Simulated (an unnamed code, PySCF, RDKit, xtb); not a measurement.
# C2H3AlBF: from the formula to a structure

Given the formula C2H3AlBF and nothing else, which arrangement of the atoms is the most stable in the gas at 600 K, and what are its properties?

The funnel: GFN2-xTB relaxations, single points with a density functional, relaxations at r2SCAN-D4/def2-SVP, harmonic vibrations, and a last energy at a higher level. All values are calculated.

7 further runs of the same task are left out: 7 set aside as unsound or not needed.

### 1 Candidates

All bonding patterns within simple valence rules are listed by program: one Lewis structure each, at most two rings and one unusual centre or charged pair. O–O, O–halogen and N–halogen bonds and N–N–N chains are not drawn. That gives 69 candidates, of which 3 could not be built in three dimensions.

c010 C=[C]1[AlH][B]1F; c020 FC1=[C]([AlH2])B1; c055 F[C]1=B[CH2][AlH]1; c086 [F][Al]1[BH]C=[CH]1; c087 [F][AlH][C@@H]1B=C1; c107 B=C=[CH][AlH][F]; c113 F/C=[C]1\[BH][AlH]1; c116 [BH2][AlH][C]#CF; c137 F[B]1[C@@H]2[CH2][Al]12; c148 FB1C=[C]1[AlH2]; c173 FB=C=[CH][AlH2]; c186 [BH2][Al]1[CH]=[C]1F; c228 FC1=C[B]1[AlH2]; c235 [F][AlH][B]1C=C1; c253 [F][Al]1[B]=C[CH2]1; c267 F[C@@H]1B=[CH][AlH]1; c272 FC1=[CH][AlH][BH]1; c283 B#C[C@H](F)[AlH2]; c314 FC#C[BH][AlH2]; c335 FC[C]1=[B][AlH]1; c354 F/C=[C]1/[BH][AlH]1; c371 F[C@@H]1C=[B][AlH]1; c426 F[B]1C=[CH][AlH]1; c447 [F][Al]1[C@@H]2B[C@@H]21; c456 F[C@@H]1B=[C]1[AlH2]; c479 F[C@H]1[B]2[AlH][C@@H]21; c500 FC=C=[B][AlH2]; c505 [CH3][Al]1[B]=[C]1F; c558 F/B=[C]1\[CH2][AlH]1; c574 [F][Al]1[B]2C[C@@H]21; c580 FB1[C@H]2[AlH][C@@H]12; c584 FC1=B[C@@H]1[AlH2]; c589 B[C]1=[CH][Al]1[F]; c593 B[C]1=[C](F)[AlH]1; c595 F[C@@]12B[C@@H]1[AlH]2; c598 B#[C][Al]([CH3])[F]; c629 C[C]1=[B][Al]1[F]; c650 B#C[CH2][AlH][F]; c653 [F][AlH][C]1=CB1; c654 B=C=[C](F)[AlH2]; and 26 more.

Candidates are built by distance geometry, with a force field where one applies, in up to four conformers (letters a to d). 6 starts with atoms placed at random are added, to find patterns that the rules miss.

### 2 Cheap relaxation of all starts

All 76 starts are relaxed the same way. One of them, c898a (enumerated, embedded by distance geometry and UFF), in full:

Contents of start.xyz:

```xyz
8
c898a
C     -0.965185     1.822225    -1.241902
C     -0.169080     1.133238    -0.654914
Al     1.166360     0.578561     2.115105
B      0.914208     0.320456     0.069467
F      1.750226    -0.635857    -0.605372
H     -1.753919     2.380948    -1.735499
H      0.237478     1.596239     2.931377
H      2.240659    -0.299476     2.820877
```

Launch:

```bash
$ xtb start.xyz --gfn 2 --opt
```

The log of the run, cut to the lines that bear on the results:

```text
* xtb version 6.7.1
[...]
          :  # basis functions                  29          :
[...]
          :  # electrons                        24          :
[...]
          :  Hamiltonian                  GFN2-xTB          :
[...]
          :  net charge                          0          :
          :  unpaired electrons                  0          :
[...]
   *** convergence criteria satisfied after 15 iterations ***
[...]
   *** GEOMETRY OPTIMIZATION CONVERGED AFTER 32 ITERATIONS ***
[...]
   *** convergence criteria satisfied after 3 iterations ***
[...]
         ::                     SUMMARY                     ::
         :::::::::::::::::::::::::::::::::::::::::::::::::::::
         :: total energy             -12.771369722491 Eh    ::
         :: gradient norm              0.000650171579 Eh/a0 ::
         :: HOMO-LUMO gap              2.079536995314 eV    ::
         ::.................................................::
         :: SCC energy               -12.947846208048 Eh    ::
         :: -> isotropic ES            0.050678032082 Eh    ::
         :: -> anisotropic ES          0.006833737553 Eh    ::
         :: -> anisotropic XC         -0.002821072692 Eh    ::
         :: -> dispersion             -0.004087419990 Eh    ::
         :: repulsion energy           0.176476485557 Eh    ::
         :: add. restraining           0.000000000000 Eh    ::
         :: total charge               0.000000000000 e     ::
         :::::::::::::::::::::::::::::::::::::::::::::::::::::
[...]
        12        2.0000           -0.3738166             -10.1721 (HOMO)
        13                         -0.2973950              -8.0925 (LUMO)
[...]
          | TOTAL ENERGY              -12.771369722491 Eh   |
          | GRADIENT NORM               0.000650171579 Eh/α |
          | HOMO-LUMO GAP               2.079536995314 eV   |
           -------------------------------------------------
[...]
```

### 3 Distinct minima at GFN2-xTB

76 of the 76 relaxations converged; 13 ended on a minimum already found. 63 distinct structures remain, the lowest 22 here:

| label | start | SMILES after | spin | energy (kcal/mol) | note |
| --- | --- | --- | --- | --- | --- |
| c930a | drawn | BC#[C][AlH][F] | singlet | 0.0 |  |
| c653a | drawn | [F][AlH][C]1=CB1 | singlet | 10.3 |  |
| c965 | random and drawn | [F][Al]1[BH]C=[CH]1 | singlet | 18.6 |  |
| c701a | drawn | C#C[BH][AlH][F] | singlet | 20.2 |  |
| c899a | drawn | [F][AlH][B]1C=C1 | singlet | 20.5 | bonds changed |
| c067 | random | [F][Al]1[BH2][CH][C]1 ‡ | singlet | 23.3 |  |
| c722a | drawn | [CH2][C][BH][Al][F] ‡ | singlet | 24.1 | bonds changed |
| c749a | drawn | FBC#[C][AlH2] | singlet | 25.6 |  |
| c107a | drawn | B=C=[CH][AlH][F] | singlet | 26.5 |  |
| c936 | random | [BH2][Al]([F])[C]#C | singlet | 30.0 |  |
| c803a | drawn | [BH2][Al]([F])[C]#C | singlet | 30.5 |  |
| c253b | drawn | [F][Al]1[B]=C[CH2]1 | singlet | 38.6 |  |
| c629a | drawn | C[C]1=[B][Al]1[F] | singlet | 40.5 |  |
| c447a | drawn | [F][Al]1[CH][BH][CH]1 ‡ | singlet | 41.8 | bonds changed |
| c148a | drawn | FB1C=[C]1[AlH2] | singlet | 47.7 |  |
| c689a | drawn | FB1C=[C]1[AlH2] | singlet | 48.6 | bonds changed |
| c426a | drawn | F[B]1C=[CH][AlH]1 | singlet | 49.7 |  |
| c589a | drawn | B[C]1=[CH][Al]1[F] | singlet | 51.2 |  |
| c574a | drawn | [F][Al]1[B]2C[C@@H]21 | singlet | 52.6 |  |
| c898a | drawn | C#C[B](F)[AlH2] | singlet | 55.2 |  |
| c267a | drawn | [F][AlH]1[CH][B][CH]1 ‡ | singlet | 56.4 | bonds changed |
| c867a | drawn and random | C#[C][AlH][BH]F | singlet | 58.1 |  |

‡ marks the bonded skeleton alone, with all bonds drawn single: no Lewis structure was assigned that passes a check against the bond lengths.

### 4 Second filter: single points

A choice of the minima (the low ones first, few conformers of a pattern, up to a cap) and the lowest that fell apart get a single point at r2SCAN-D4/def2-SVP on the tight-binding geometry, and one at HF/STO-3G for comparison. The lowest singlets are also tried as triplets at the same geometry (label ending in t). The first, c930a:

Contents of input.yaml:

```yaml
basis:
  gaussian:
    orbitals: def2-SVP
crystal:
  periodic: [false, false, false]
  atoms:
    - {symbol: C, position_ang: [-0.345960, 1.161950, 0.414054]}
    - {symbol: C, position_ang: [0.775151, 0.668004, 0.460492]}
    - {symbol: Al, position_ang: [2.567707, -0.059883, 0.566464]}
    - {symbol: B, position_ang: [-1.723126, 1.746900, 0.347825]}
    - {symbol: F, position_ang: [3.894735, 0.894562, 0.760202]}
    - {symbol: H, position_ang: [-2.191275, 2.003948, -0.692489]}
    - {symbol: H, position_ang: [-2.316921, 1.932758, 1.338239]}
    - {symbol: H, position_ang: [2.887888, -1.545137, 0.486200]}
hamiltonian:
  xc: r2scan
  dispersion: d4
scf:
  lower_state_search: "off"
```

Launch:

```bash
$ dft run input.yaml --threads 1 --pin off --max-ram 2610MiB --events-out events.jsonl --progress --plain --runs-dir runs
```

The log of the run, cut to the lines that bear on the results:

```text
Warning: RAYON_NUM_THREADS=1 ignored (pool sized by the plan → 1); use --threads N
Functional definition: r2SCAN
  name "r2SCAN"
[...]
985 factors; their error is unknown
[...]
mean field -12102.78646384 eV, -444.7691989829 hartree, gradient 2.7e-6 eV, S^2 0.000000; 0 other end points of the search recorded, 0 dependent functions left out
reference -12102.78647744 eV, -444.7691994827 hartree; 21, 21 occupied and 68, 68 virtual orbitals, 985 factors
Total energy: -12102.81934632 eV, -444.7704073917 hartree
Checks for a lower state left out: stability, starts, cluster_reference, orbital_swaps, neighbouring_geometries, increment
```

Run time: 3.9 s. Hardware: 1 thread of Intel Xeon at 2.50GHz (Skylake/Cascade Lake), shared host.

Relative energies in kcal/mol, each column from its lowest structure that stays in one piece:

| label | SMILES | spin | GFN2-xTB | HF/STO-3G | r2SCAN-D4/def2-SVP |
| --- | --- | --- | --- | --- | --- |
| c653a | [F][AlH][C]1=CB1 | singlet | 10.3 | 8.8 | 0.0 |
| c965 | [F][Al]1[BH]C=[CH]1 | singlet | 18.6 | 30.0 | 2.4 |
| c899a | [F][AlH][B]1C=C1 | singlet | 20.5 | 20.4 | 4.4 |
| c930a | BC#[C][AlH][F] | singlet | 0.0 | 10.2 | 5.4 |
| c749a | FBC#[C][AlH2] | singlet | 25.6 | 0.0 | 13.2 |
| c722a | [CH2][C][BH][Al][F] ‡ | singlet | 24.1 | 66.1 | 19.0 |
| c701a | C#C[BH][AlH][F] | singlet | 20.2 | 41.6 | 27.2 |
| c936 | [BH2][Al]([F])[C]#C | singlet | 30.0 | 33.6 | 29.0 |
| c067 | [F][Al]1[BH2][CH][C]1 ‡ | singlet | 23.3 | 54.9 | 29.3 |
| c107a | B=C=[CH][AlH][F] | singlet | 26.5 | 64.5 | 30.2 |
| c803a | [BH2][Al]([F])[C]#C | singlet | 30.5 | 34.6 | 30.8 |
| c253b | [F][Al]1[B]=C[CH2]1 | singlet | 38.6 | 72.1 | 32.0 |
| c965t | [F][Al]1[BH]C=[CH]1 | triplet | – | – | 55.4 |
| c653at | [F][AlH][C]1=CB1 | triplet | – | – | 76.2 |
| c899at | [F][AlH][B]1C=C1 | triplet | – | – | 105.3 |

‡ marks the bonded skeleton alone, with all bonds drawn single: no Lewis structure was assigned that passes a check against the bond lengths.

### 5 Refinement at r2SCAN-D4/def2-SVP

6 candidates are relaxed at r2SCAN-D4/def2-SVP (chosen among the lowest in one piece). The first, c653a:

Contents of input.yaml:

```yaml
crystal:
  periodic: [false, false, false]
  atoms:
    - {symbol: C, position_ang: [0.129038, -1.026493, -0.089078]}
    - {symbol: C, position_ang: [1.496599, -1.113347, -0.152938]}
    - {symbol: Al, position_ang: [-1.279341, -1.664749, 1.111123]}
    - {symbol: B, position_ang: [0.855204, -0.355009, -1.239301]}
    - {symbol: F, position_ang: [-2.883182, -1.345117, 0.904190]}
    - {symbol: H, position_ang: [-0.990342, -2.519847, 2.346865]}
    - {symbol: H, position_ang: [2.282349, -1.556986, 0.423183]}
    - {symbol: H, position_ang: [0.859797, 0.266315, -2.207491]}
basis:
  gaussian: {orbitals: def2-SVP}
hamiltonian: {xc: r2scan, dispersion: d4}
scf: {lower_state_search: "off"}
relax: {f_tol: 0.003}
```

Launch:

```bash
$ dft run input.yaml --threads 1 --pin off --max-ram 2610MiB --events-out events.jsonl --progress --plain --runs-dir runs
```

The log of the run:

```text
Warning: RAYON_NUM_THREADS=1 ignored (pool sized by the plan → 1); use --threads N
The last accepted step is kept in runs//last_step.txt (removed where the run ends without a failure and the disk answers)
[... 2 set-up lines as earlier in the session ...]
  parameter k0 = 0.174
  parameter k1 = 0.065
  parameter a1 = 4.9479
  exchange = r2scan_x(k0 = k0, k1 = k1, a1 = a1)
  correlation = r2scan_c
these checks for a lower state are left out or cut short: stability, starts, cluster_reference, orbital_swaps, neighbouring_geometries, increment
985 factors; their error is unknown
mean field evaluation 1: about -12095.6730 eV, gradient 5.5e1 eV
mean field evaluation 2: about -12084.8131 eV, gradient 9.2e1 eV
mean field evaluation 4: about -12102.9801 eV, gradient 6.2e0 eV
mean field evaluation 8: about -12103.0701 eV, gradient 1.6e-1 eV
mean field evaluation 16: about -12103.0200 eV, gradient 1.4e-3 eV
mean field -12103.01998221 eV, -444.7777806246 hartree, gradient 7.5e-6 eV, S^2 0.000000; 0 other end points of the search recorded, 0 dependent functions left out
the calculation of the forces begins
reference -12103.01999505 eV, -444.7777810965 hartree; 21, 21 occupied and 68, 68 virtual orbitals, 985 factors
relax step   1: F+E_penalty+E_count = -12103.05522913 eV  Δ(F+E_penalty+E_count) = +0.000e0 eV  max|allowed force component| = 1.500e0 eV/Å  Δτ_max = 0.0000 Å  (16 SCF iters, accepted)
these checks for a lower state are left out or cut short: stability, starts, cluster_reference, orbital_swaps, neighbouring_geometries, increment
985 factors; their error is unknown
mean field -12103.09553210 eV, -444.7805570318 hartree, gradient 1.4e-6 eV, S^2 0.000000; 0 other end points of the search recorded, 0 dependent functions left out
the calculation of the forces begins
reference -12103.09554493 eV, -444.7805575035 hartree; 21, 21 occupied and 68, 68 virtual orbitals, 985 factors
relax step   2: F+E_penalty+E_count = -12103.13091549 eV  Δ(F+E_penalty+E_count) = -7.569e-2 eV  max|allowed force component| = 4.783e-1 eV/Å  Δτ_max = 0.0855 Å  (21 SCF iters, accepted)
these checks for a lower state are left out or cut short: stability, starts, cluster_reference, orbital_swaps, neighbouring_geometries, increment
985 factors; their error is unknown
mean field evaluation 32: about -12103.1036 eV, gradient 1.3e-3 eV
mean field -12103.10360827 eV, -444.7808538256 hartree, gradient 2.7e-6 eV, S^2 0.000000; 0 other end points of the search recorded, 0 dependent functions left out
the calculation of the forces begins
reference -12103.10362110 eV, -444.7808542970 hartree; 21, 21 occupied and 68, 68 virtual orbitals, 985 factors
relax step   3: F+E_penalty+E_count = -12103.13906570 eV  Δ(F+E_penalty+E_count) = -8.150e-3 eV  max|allowed force component| = 3.778e-2 eV/Å  Δτ_max = 0.0509 Å  (20 SCF iters, accepted)
[... from here on, the SCF cycles and remarks between the steps are left out ...]
relax step   4: F+E_penalty+E_count = -12103.14021667 eV  Δ(F+E_penalty+E_count) = -1.151e-3 eV  max|allowed force component| = 6.025e-2 eV/Å  Δτ_max = 0.0195 Å  (20 SCF iters, accepted)
relax step   5: F+E_penalty+E_count = -12103.14094025 eV  Δ(F+E_penalty+E_count) = -7.236e-4 eV  max|allowed force component| = 3.898e-2 eV/Å  Δτ_max = 0.0613 Å  (21 SCF iters, accepted)
relax step   6: F+E_penalty+E_count = -12103.13991715 eV  Δ(F+E_penalty+E_count) = +1.023e-3 eV  max|allowed force component| = 1.057e-1 eV/Å  Δτ_max = 0.0281 Å  (21 SCF iters, rejected (line search))
relax step   7: F+E_penalty+E_count = -12103.14148375 eV  Δ(F+E_penalty+E_count) = -5.435e-4 eV  max|allowed force component| = 1.980e-2 eV/Å  Δτ_max = 0.0137 Å  (22 SCF iters, accepted)
relax step   8: F+E_penalty+E_count = -12103.14173375 eV  Δ(F+E_penalty+E_count) = -2.500e-4 eV  max|allowed force component| = 2.379e-2 eV/Å  Δτ_max = 0.0378 Å  (20 SCF iters, accepted)
relax step   9: F+E_penalty+E_count = -12103.14188365 eV  Δ(F+E_penalty+E_count) = -1.499e-4 eV  max|allowed force component| = 1.211e-2 eV/Å  Δτ_max = 0.0089 Å  (22 SCF iters, accepted)
relax step  10: F+E_penalty+E_count = -12103.14145573 eV  Δ(F+E_penalty+E_count) = +4.279e-4 eV  max|allowed force component| = 3.699e-1 eV/Å  Δτ_max = 0.1985 Å  (19 SCF iters, rejected (line search))
relax step  11: F+E_penalty+E_count = -12103.14343786 eV  Δ(F+E_penalty+E_count) = -1.554e-3 eV  max|allowed force component| = 3.726e-2 eV/Å  Δτ_max = 0.0947 Å  (20 SCF iters, accepted)
relax step  12: F+E_penalty+E_count = -12103.14486108 eV  Δ(F+E_penalty+E_count) = -1.423e-3 eV  max|allowed force component| = 1.820e-1 eV/Å  Δτ_max = 0.0976 Å  (20 SCF iters, accepted)
relax step  13: F+E_penalty+E_count = -12103.14681977 eV  Δ(F+E_penalty+E_count) = -1.959e-3 eV  max|allowed force component| = 2.170e-1 eV/Å  Δτ_max = 0.0668 Å  (20 SCF iters, accepted)
relax step  14: F+E_penalty+E_count = -12103.14611709 eV  Δ(F+E_penalty+E_count) = +7.027e-4 eV  max|allowed force component| = 5.982e-1 eV/Å  Δτ_max = 0.1949 Å  (25 SCF iters, rejected (line search))
relax step  15: F+E_penalty+E_count = -12103.15359534 eV  Δ(F+E_penalty+E_count) = -6.776e-3 eV  max|allowed force component| = 1.246e-1 eV/Å  Δτ_max = 0.0974 Å  (20 SCF iters, accepted)
relax step  16: F+E_penalty+E_count = -12103.15981999 eV  Δ(F+E_penalty+E_count) = -6.225e-3 eV  max|allowed force component| = 8.220e-2 eV/Å  Δτ_max = 0.0975 Å  (20 SCF iters, accepted)
relax step  17: F+E_penalty+E_count = -12103.16821657 eV  Δ(F+E_penalty+E_count) = -8.397e-3 eV  max|allowed force component| = 2.144e-1 eV/Å  Δτ_max = 0.1498 Å  (19 SCF iters, accepted)
relax step  18: F+E_penalty+E_count = -12103.16805460 eV  Δ(F+E_penalty+E_count) = +1.620e-4 eV  max|allowed force component| = 5.241e-1 eV/Å  Δτ_max = 0.1962 Å  (25 SCF iters, rejected (line search))
relax step  19: F+E_penalty+E_count = -12103.17697398 eV  Δ(F+E_penalty+E_count) = -8.757e-3 eV  max|allowed force component| = 1.244e-1 eV/Å  Δτ_max = 0.0981 Å  (20 SCF iters, accepted)
relax step  20: F+E_penalty+E_count = -12103.18477157 eV  Δ(F+E_penalty+E_count) = -7.798e-3 eV  max|allowed force component| = 9.969e-2 eV/Å  Δτ_max = 0.0995 Å  (20 SCF iters, accepted)
relax step  21: F+E_penalty+E_count = -12103.19426172 eV  Δ(F+E_penalty+E_count) = -9.490e-3 eV  max|allowed force component| = 1.797e-1 eV/Å  Δτ_max = 0.1478 Å  (19 SCF iters, accepted)
relax step  22: F+E_penalty+E_count = -12103.19227895 eV  Δ(F+E_penalty+E_count) = +1.983e-3 eV  max|allowed force component| = 4.123e-1 eV/Å  Δτ_max = 0.1934 Å  (19 SCF iters, rejected (line search))
relax step  23: F+E_penalty+E_count = -12103.20194101 eV  Δ(F+E_penalty+E_count) = -7.679e-3 eV  max|allowed force component| = 8.110e-2 eV/Å  Δτ_max = 0.0966 Å  (20 SCF iters, accepted)
relax step  24: F+E_penalty+E_count = -12103.20739138 eV  Δ(F+E_penalty+E_count) = -5.450e-3 eV  max|allowed force component| = 6.462e-2 eV/Å  Δτ_max = 0.0974 Å  (20 SCF iters, accepted)
relax step  25: F+E_penalty+E_count = -12103.21080207 eV  Δ(F+E_penalty+E_count) = -3.411e-3 eV  max|allowed force component| = 2.062e-1 eV/Å  Δτ_max = 0.1488 Å  (19 SCF iters, accepted)
relax step  26: F+E_penalty+E_count = -12103.21181186 eV  Δ(F+E_penalty+E_count) = -1.010e-3 eV  max|allowed force component| = 2.339e-1 eV/Å  Δτ_max = 0.0693 Å  (20 SCF iters, accepted)
relax step  27: F+E_penalty+E_count = -12103.21518576 eV  Δ(F+E_penalty+E_count) = -3.374e-3 eV  max|allowed force component| = 7.655e-2 eV/Å  Δτ_max = 0.0300 Å  (20 SCF iters, accepted)
relax step  28: F+E_penalty+E_count = -12103.21578412 eV  Δ(F+E_penalty+E_count) = -5.984e-4 eV  max|allowed force component| = 1.128e-1 eV/Å  Δτ_max = 0.0573 Å  (19 SCF iters, accepted)
relax step  29: F+E_penalty+E_count = -12103.21679098 eV  Δ(F+E_penalty+E_count) = -1.007e-3 eV  max|allowed force component| = 4.359e-2 eV/Å  Δτ_max = 0.0378 Å  (20 SCF iters, accepted)
relax step  30: F+E_penalty+E_count = -12103.21706692 eV  Δ(F+E_penalty+E_count) = -2.759e-4 eV  max|allowed force component| = 8.799e-3 eV/Å  Δτ_max = 0.0312 Å  (20 SCF iters, accepted)
relax step  31: F+E_penalty+E_count = -12103.21708675 eV  Δ(F+E_penalty+E_count) = -1.983e-5 eV  max|allowed force component| = 1.094e-2 eV/Å  Δτ_max = 0.0115 Å  (21 SCF iters, accepted)
relax step  32: F+E_penalty+E_count = -12103.21710960 eV  Δ(F+E_penalty+E_count) = -2.285e-5 eV  max|allowed force component| = 4.939e-3 eV/Å  Δτ_max = 0.0073 Å  (21 SCF iters, accepted)
relax step  33: F+E_penalty+E_count = -12103.21710381 eV  Δ(F+E_penalty+E_count) = +5.790e-6 eV  max|allowed force component| = 1.030e-2 eV/Å  Δτ_max = 0.0046 Å  (13 SCF iters, rejected (line search))
relax step  34: F+E_penalty+E_count = -12103.21711394 eV  Δ(F+E_penalty+E_count) = -4.340e-6 eV  max|allowed force component| = 3.972e-3 eV/Å  Δτ_max = 0.0023 Å  (13 SCF iters, accepted)
these checks for a lower state are left out or cut short: stability, starts, cluster_reference, orbital_swaps, neighbouring_geometries, increment
985 factors; their error is unknown
mean field evaluation 256: about -12103.1816 eV, gradient 2.3e-6 eV
mean field -12103.18162122 eV, -444.7837207488 hartree, gradient 2.3e-6 eV, S^2 0.000000; 0 other end points of the search recorded, 0 dependent functions left out
the calculation of the forces begins
reference -12103.18163393 eV, -444.7837212156 hartree; 21, 21 occupied and 68, 68 virtual orbitals, 985 factors
relax step  35: F+E_penalty+E_count = -12103.21711561 eV  Δ(F+E_penalty+E_count) = -1.671e-6 eV  max|allowed force component| = 1.081e-3 eV/Å  Δτ_max = 0.0009 Å  (13 SCF iters, accepted)
Total energy: -12103.21712831 eV, -444.7850256103 hartree
Atom 0 at     0.243942    -1.107730     0.074239 Å, force     0.000752     0.000303     0.000086 eV/Å
Atom 1 at     1.548238    -0.702170    -0.013758 Å, force    -0.001081    -0.000272    -0.000217 eV/Å
Atom 2 at    -1.260457    -1.741751     1.083806 Å, force    -0.000806     0.000617     0.000356 eV/Å
Atom 3 at     0.814032    -0.735406    -1.273306 Å, force     0.000811     0.000157     0.000611 eV/Å
Atom 4 at    -2.296688    -0.605328     1.727190 Å, force     0.000920    -0.000458    -0.000408 eV/Å
Atom 5 at    -1.628931    -3.262772     1.263421 Å, force    -0.000020    -0.000309     0.000002 eV/Å
Atom 6 at     2.377328    -0.556902     0.685296 Å, force    -0.000303     0.000024    -0.000111 eV/Å
Atom 7 at     0.672658    -0.603175    -2.450335 Å, force    -0.000272    -0.000062    -0.000319 eV/Å
Dipole moment:     0.263169    -0.158761     0.047886 e Å
Checks for a lower state left out: stability, starts, cluster_reference, orbital_swaps, neighbouring_geometries, increment
```

Run time: 3.3 min. Hardware: 1 thread of Intel Xeon at 2.50GHz (Skylake/Cascade Lake), shared host.

Energy change by step (eV): 0.0000, -0.0757, -0.0838, -0.0850, -0.0857, -0.0847, -0.0863, -0.0865, -0.0867, -0.0862, -0.0882, -0.0896, -0.0916, -0.0909, -0.0984, -0.1046, -0.1130, -0.1128, -0.1217, -0.1295, -0.1390, -0.1371, -0.1467, -0.1522, -0.1556, -0.1566, -0.1600, -0.1606, -0.1616, -0.1618.

After the run. Bond lengths: C1–C2 1.369 Å, C1–Al3 1.919 Å, C1–B4 1.510 Å, C2–B4 1.458 Å, Al3–F5 1.667 Å, Al3–H6 1.575 Å, C2–H7 1.094 Å, B4–H8 1.193 Å. Some angles: C1–C2–B4 64.5°, C2–C1–Al3 151.5°, C2–C1–B4 60.6°, Al3–C1–B4 147.9°, C1–Al3–F5 117.7°, C1–B4–C2 54.9°, C1–C2–H7 136.1°, B4–C2–H7 159.4°, C1–Al3–H6 124.2°, F5–Al3–H6 118.0°.

[end of part 1 of 3]
